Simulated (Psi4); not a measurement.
# RbBr (SMILES [Br][Rb]): DSD-PBEP86/def2-TZVP (core potential, density fitting for correlation)

What is the vertical singlet–triplet gap of RbBr at DSD-PBEP86/def2-TZVP (core potential, density fitting for correlation)? 

Program for the calculation: Psi4 1.11.

1 further run of the same task is left out (it didn't finish).

## (1) The system as given

The species is RbBr (2 atoms), meant as a singlet with charge 0. SMILES: `[Br][Rb]`. Geometry: the measured bond length.

Bond lengths: Br1–Rb2 2.945 Å.

## (2) A single-point energy at DSD-PBEP86/def2-TZVP (core potential, density fitting for correlation)

brrb.json

```json
{
  "schema_name": "qcschema_input",
  "schema_version": 1,
  "molecule": {
    "schema_name": "qcschema_molecule",
    "schema_version": 2,
    "symbols": ["Br", "Rb"],
    "geometry": [0.0, 0.0, 0.0, 0.0, 0.0, 5.56475967],
    "molecular_charge": 0,
    "molecular_multiplicity": 1,
    "fix_symmetry": "c1"
  },
  "driver": "energy",
  "model": {
    "method": "dsd-pbep86",
    "basis": "def2-TZVP"
  },
  "keywords": {
    "puream": true,
    "e_convergence": 1e-09,
    "d_convergence": 1e-08,
    "scf_type": "pk",
    "dft_radial_points": 99,
    "dft_spherical_points": 590,
    "num_frozen_docc": 9
  }
}
```

The run is started by

```console
$ psi4 --qcschema brrb.json -n 1 --memory 1600MB
```

stdout:

```text
Psi4 1.11 release

   => Loading Basis Set <=

    Name: DEF2-TZVP
    Role: ORBITAL
    Keyword: BASIS

    !!!  WARNING: ECP capability is in beta. Please check occupations closely.  !!!

         ---------------------------------------------------------
                                   SCF
                              RKS Reference
                        1 Threads,   1525 MiB Core
         ---------------------------------------------------------

  ==> Geometry <==

    Molecular point group: c1
    Full point group: C_inf_v

    Geometry (in Bohr), charge = 0, multiplicity = 1:

       Center              X                  Y                   Z               Mass
    ------------   -----------------  -----------------  -----------------  -----------------
         BR           0.000000000000     0.000000000000    -2.884168563615    78.918337600000
         RB           0.000000000000     0.000000000000     2.680591106385    84.911789737900

  Running in c1 symmetry.

  Rotational constants: A = ************  B =      0.04753  C =      0.04753 [cm^-1]
  Rotational constants: A = ************  B =   1424.85265  C =   1424.85265 [MHz]
  Nuclear repulsion =   56.606218180128522

  Charge       = 0
  Multiplicity = 1
  Electrons    = 44
  Nalpha       = 22
  Nbeta        = 22

  ==> Algorithm <==

  SCF Algorithm Type is PK.
  DIIS enabled.
  MOM disabled.
  Fractional occupation disabled.
  Guess Type is SAD.
  Energy threshold   = 1.00e-09
  Density threshold  = 1.00e-08
  Integral threshold = 1.00e-12

  ==> Primary Basis <==

  Basis Set: DEF2-TZVP
    Blend: DEF2-TZVP
    Number of shells: 29
    Number of basis functions: 81
    Number of Cartesian functions: 91
    Spherical Harmonics?: true
    Max angular momentum: 3

  Core potential: DEF2-TZVP
    Number of shells: 4
    Number of ECP primitives: 10
    Number of ECP core electrons: 28
    Max angular momentum: 3

  ==> DFT Potential <==

   => LibXC <=

    Version 7.1.2

   => Composite Functional: DSD-PBEP86 <=

    DSD-PBEP86 SCS Double Hybrid XC Functional (not dispersion corrected)

    Deriv               =              1
    GGA                 =           TRUE
    Meta                =          FALSE

    Exchange Hybrid     =           TRUE
    MP2 Hybrid          =           TRUE

   => Exchange Functionals <=

    0.2800     XC_GGA_X_PBE

   => Exact (HF) Exchange <=

    0.7200               HF

   => Correlation Functionals <=

    0.4400     XC_GGA_C_P86

   => MP2 Correlation <=

    MP2 SCS Hybrid      =           TRUE
    MP2 OS Alpha        =       0.510000
    MP2 SS Alpha        =       0.360000

   => LibXC Density Thresholds  <==

    XC_GGA_C_P86:  1.00E-15
    XC_GGA_X_PBE:  1.00E-15

   => Molecular Quadrature <=

    Radial Scheme          =       TREUTLER
    Pruning Scheme         =           NONE
    Nuclear Scheme         =       TREUTLER

    Blocking Scheme        =         OCTREE
    BS radius alpha        =              1
    Pruning alpha          =              1
    Radial Points          =             99
    Spherical Points       =            590
    Total Points           =         112664
    Total Blocks           =           1059
    Max Points             =            256
    Max Functions          =             80
    Weights Tolerance      =       1.00E-15

  ==> Integral Setup <==

  Using in-core PK algorithm.
   Calculation information:
      Number of atoms:                   2
      Number of AO shells:              29
      Number of primitives:             56
      Number of atomic orbitals:        91
      Number of basis functions:        81

      Integral cutoff                 1.00e-12
      Number of threads:                 1

  Performing in-core PK
  Using 11032362 doubles for integral storage.
  We computed 88522 shell quartets total.
  Whereas there are 94830 unique shell quartets.

  ==> DiskJK: Disk-Based J/K Matrices <==

    J tasked:                  Yes
    K tasked:                  Yes
    wK tasked:                  No
    Memory [MiB]:              944
    Schwarz Cutoff:          1E-12

  Cached 100.0% of DFT collocation blocks in 0.195 [GiB].

  Minimum eigenvalue in the overlap matrix is 1.7627473011E-02.
  Reciprocal condition number of the overlap matrix is 4.9031068635E-03.
    Using symmetric orthogonalization.

  ==> Pre-Iterations <==

  SCF Guess: Superposition of Atomic Densities via on-the-fly atomic UHF (no occupation information).

   -------------------------
    Irrep   Nso     Nmo
   -------------------------
     A         81      81
   -------------------------
    Total      81      81
   -------------------------

  ==> Iterations <==

                        Total Energy        Delta E     RMS |[F,P]|

   @RKS iter SAD: -2594.79267241648631   -2.59479e+03   0.00000e+00
   @RKS iter   1: -2596.85485749705867   -2.06219e+00   1.71162e-02 ADIIS/DIIS
   @RKS iter   2: -2597.02111961558148   -1.66262e-01   1.26551e-02 ADIIS/DIIS
   @RKS iter   3: -2597.19521182723838   -1.74092e-01   4.90176e-04 ADIIS/DIIS
   @RKS iter   4: -2597.19582167744056   -6.09850e-04   7.69581e-05 DIIS
   @RKS iter   5: -2597.19585827499986   -3.65976e-05   1.83543e-05 DIIS
   @RKS iter   6: -2597.19586211946671   -3.84447e-06   5.52074e-06 DIIS
   @RKS iter   7: -2597.19586252346244   -4.03996e-07   1.21187e-06 DIIS
   @RKS iter   8: -2597.19586254603837   -2.25759e-08   1.97060e-07 DIIS
   @RKS iter   9: -2597.19586254667593   -6.37556e-10   3.36345e-08 DIIS
   @RKS iter  10: -2597.19586254668229   -6.36646e-12   3.26393e-09 DIIS
  Energy and wave function converged.

  ==> Post-Iterations <==

   Electrons on quadrature grid:
      Ntotal   =   44.0000030498 ; deviation = 3.050e-06

    Orbital Energies [Eh]
    ---------------------

    Doubly Occupied:

       1A   -487.384947     2A    -64.100362     3A    -57.607442
       4A    -57.607442     5A    -57.607402     6A     -9.311292
       7A     -6.991789     8A     -6.991642     9A     -6.991642
      10A     -2.861459    11A     -2.861387    12A     -2.861387
      13A     -2.861311    14A     -2.861308    15A     -1.484126
      16A     -0.802911    17A     -0.766424    18A     -0.766424
      19A     -0.746157    20A     -0.283405    21A     -0.275695
      22A     -0.275695

    Virtual:

      23A     -0.024002    24A      0.009101    25A      0.009101
      26A      0.018852    27A      0.030710    28A      0.030723
      29A      0.045277    30A      0.045277    31A      0.049314
      32A      0.061237    33A      0.087863    34A      0.087863
      35A      0.094934    36A      0.100626    37A      0.100628
      38A      0.129677    39A      0.129677    40A      0.193619
      41A      0.388233    42A      0.388233    43A      0.390913
      44A      0.408553    45A      0.408553    46A      0.453664
      47A      0.453664    48A      0.454028    49A      0.499240
      50A      0.499240    51A      0.539131    52A      0.544373
      53A      0.544373    54A      0.657199    55A      0.657199
      56A      0.697322    57A      0.872841    58A      1.090163
      59A      1.610698    60A      1.610700    61A      1.639086
      62A      1.639086    63A      1.685655    64A      1.818100
      65A      1.818100    66A      1.822805    67A      1.822805
      68A      1.825155    69A      1.825155    70A      1.929480
      71A      1.929480    72A      1.931318    73A      1.969428
      74A      4.391861    75A      4.391870    76A      4.421472
      77A      4.421472    78A      4.479402    79A      7.752844
      80A     13.067773    81A     39.391186

    Final Occupation by Irrep:
              A
    DOCC [    22 ]
    NA   [    22 ]
    NB   [    22 ]

  @RKS Final Energy: -2597.19586254668229

   => Energetics <=

    Nuclear Repulsion Energy =             56.6062181801285220
    One-Electron Energy =               -3740.1087501461752254
    Two-Electron Energy =                1113.2851230512999336
    DFT Exchange-Correlation Energy =     -26.9784536319353876
    Empirical Dispersion Energy =           0.0000000000000000
    VV10 Nonlocal Energy =                  0.0000000000000000
    Total Energy =                      -2597.1958625466818376

Computation Completed

Properties will be evaluated at   0.000000,   0.000000,   0.000000 [a0]

Properties computed using the SCF density matrix

 Multipole Moments:

 ------------------------------------------------------------------------------------
     Multipole            Electronic (a.u.)      Nuclear  (a.u.)        Total (a.u.)
 ------------------------------------------------------------------------------------

 L = 1.  Multiply by 2.5417464519 to convert [e a0] to [Debye]
 Dipole X            :         -0.0000000            0.0000000           -0.0000000
 Dipole Y            :         -0.0000000            0.0000000           -0.0000000
 Dipole Z            :         81.2854398          -76.8205798            4.4648600
 Magnitude           :                                                    4.4648600

 ------------------------------------------------------------------------------------

	total time  =          3 seconds =       0.05 minutes

   => Loading Basis Set <=

    Name: (DEF2-TZVP AUX)
    Role: RIFIT
    Keyword: DF_BASIS_MP2

	 --------------------------------------------------------
	                          DF-MP2
	      2nd-Order Density-Fitted Moller-Plesset Theory
	              RMP2 Wavefunction,   1 Threads

	 --------------------------------------------------------

   => Auxiliary Basis Set <=

  Basis Set: (DEF2-TZVP AUX)
    Blend: DEF2-TZVP-RI
    Number of shells: 62
    Number of basis functions: 238
    Number of Cartesian functions: 309
    Spherical Harmonics?: true
    Max angular momentum: 5

	 --------------------------------------------------------
	                 NBF =    81, NAUX =   238
	 --------------------------------------------------------
	   CLASS    FOCC     OCC    AOCC    AVIR     VIR    FVIR
	   PAIRS       9      22      13      59      59       0
	 --------------------------------------------------------

	-----------------------------------------------------------
	 ==================> DF-MP2 Energies <====================
	-----------------------------------------------------------
	 Reference Energy          =   -2597.1958625466822923 [Eh]
	 Singles Energy            =      -0.0000000000000000 [Eh]
	 Same-Spin Energy          =      -0.1163752463279671 [Eh]
	 Opposite-Spin Energy      =      -0.2666604879663004 [Eh]
	 Correlation Energy        =      -0.3830357342942675 [Eh]
	 Total Energy              =   -2597.5788982809767731 [Eh]
	-----------------------------------------------------------
	 ================> DF-SCS-MP2 Energies <==================
	-----------------------------------------------------------
	 SCS Same-Spin Scale       =       0.3600000000000000 [-]
	 SCS Opposite-Spin Scale   =       0.5100000000000000 [-]
	 SCS Same-Spin Energy      =      -0.0418950886780682 [Eh]
	 SCS Opposite-Spin Energy  =      -0.1359968488628132 [Eh]
	 SCS Correlation Energy    =      -0.3587843343355495 [Eh]
	 SCS Total Energy          =   -2597.5546468810180158 [Eh]
	-----------------------------------------------------------

    DSD-PBEP86 Energy Summary
    -------------------------
    DFT Reference Energy                  = -2597.1958625466822923
    Scaled MP2 Correlation                =    -0.1778919375408813
    @Final double-hybrid DFT total energy = -2597.3737544842233547

	total time  =          0 seconds =       0.00 minutes

    Psi4 run time: 0:00:02.62
```

The result, in JSON:

```text
{
 "driver": "energy",
 "model": {
  "method": "dsd-pbep86",
  "basis": "def2-TZVP"
 },
 "success": true,
 "return_result": -2597.3737544842234,
 "properties": {
  "calcinfo_nbasis": 81,
  "calcinfo_nmo": 81,
  "calcinfo_nalpha": 22,
  "calcinfo_nbeta": 22,
  "calcinfo_natom": 2,
  "nuclear_repulsion_energy": 56.60621818012852,
  "return_energy": -2597.3737544842234,
  "scf_one_electron_energy": -3740.108750146175,
  "scf_two_electron_energy": 1113.2851230513,
  "scf_xc_energy": -26.978453631935388,
  "scf_dipole_moment": [-5.072238693538234e-11, -5.187781015881829e-13, 4.464860003612202],
  "scf_total_energy": -2597.1958625466823,
  "scf_iterations": 10
 }
}
```

Run time: 3.6 s. Hardware: 1 thread of AMD EPYC 9R45 (Zen 5), shared host; peak memory 0.52 GiB.

(Continued in part 2 of 2.)
